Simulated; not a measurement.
# SrGe3Ir: the cost of one run

Program: an electronic-structure code. Level of theory: DFT PBE, scalar-relativistic, plane waves, PAW. These are calculated values, not measurements.

## 1. The structure to begin with

It takes space group P4/mmm (No. 123, tetragonal). Conventional cell: a = 4.543 Å, b = 4.543 Å, c = 4.564 Å, α = 90.00°, β = 90.00°, γ = 90.00°. Sr (site symmetry 4/mmm) is surrounded by 12 Ge at 3.21 to 3.22 Å. Ge (site symmetry 4/mmm) has 2 Ir at 2.28 Å in its first shell of neighbours. Ge (site symmetry mmm) has 2 Ir at 2.27 Å in its first shell of neighbours. Around Ir (site symmetry 4/mmm) lie 6 Ge at 2.27 to 2.28 Å.

Coordinates:

```
Sr Ge Ir
1.0
     4.54303    0.00000    0.00000
     0.00000    4.54303    0.00000
     0.00000    0.00000    4.56371
Sr Ge Ir
1 3 1
Direct
  0.00000 0.00000 0.00000
  0.50000 0.50000 0.00000
  0.50000 0.00000 0.50000
  0.00000 0.50000 0.50000
  0.50000 0.50000 0.50000
```

This is candidate A: BaTiO3 type (P4/mmm, No. 123).

(A quick probe on a coarse mesh, which set the mesh and smearing, is not shown.)

## 3. A loose first relaxation (candidate A)

The input, input.yaml:

```yaml
crystal:
  lattice:
    - [4.5430345601, 0.0, 0.0]
    - [0.0, 4.5430345601, 0.0]
    - [0.0, 0.0, 4.563706401]
  atoms:
    - { symbol: Sr, position: [0.0, 0.0, 0.0] }
    - { symbol: Ge, position: [0.5, 0.5, 0.0] }
    - { symbol: Ge, position: [0.5, 0.0, 0.5] }
    - { symbol: Ge, position: [0.0, 0.5, 0.5] }
    - { symbol: Ir, position: [0.5, 0.5, 0.5] }
basis:
  ecutwfc: 420
kpoints:
  mp_grid: { grid: [4, 4, 4] }
hamiltonian:
  xc: pbe
scf:
  occupations: { method: gaussian, width: 0.1 }
  lower_state_search: "off"
output:
  forces: true
  stress: true
  eigenvalues: true
relax:
  adjacent_minimum: "off"
  f_tol: 0.04
  max_steps: 70
  cell: { stress_tol: 0.4 }
```

Run with:

```console
dft run input.yaml --threads 1 --pin off --max-ram 2560MiB --backend cpu --events-out ev --progress --plain --runs-dir out
```

Q: Estimate wall time and peak memory on 1 thread of Arm Neoverse V1, shared host.

About 44 s, with a peak of 0.4 GiB.
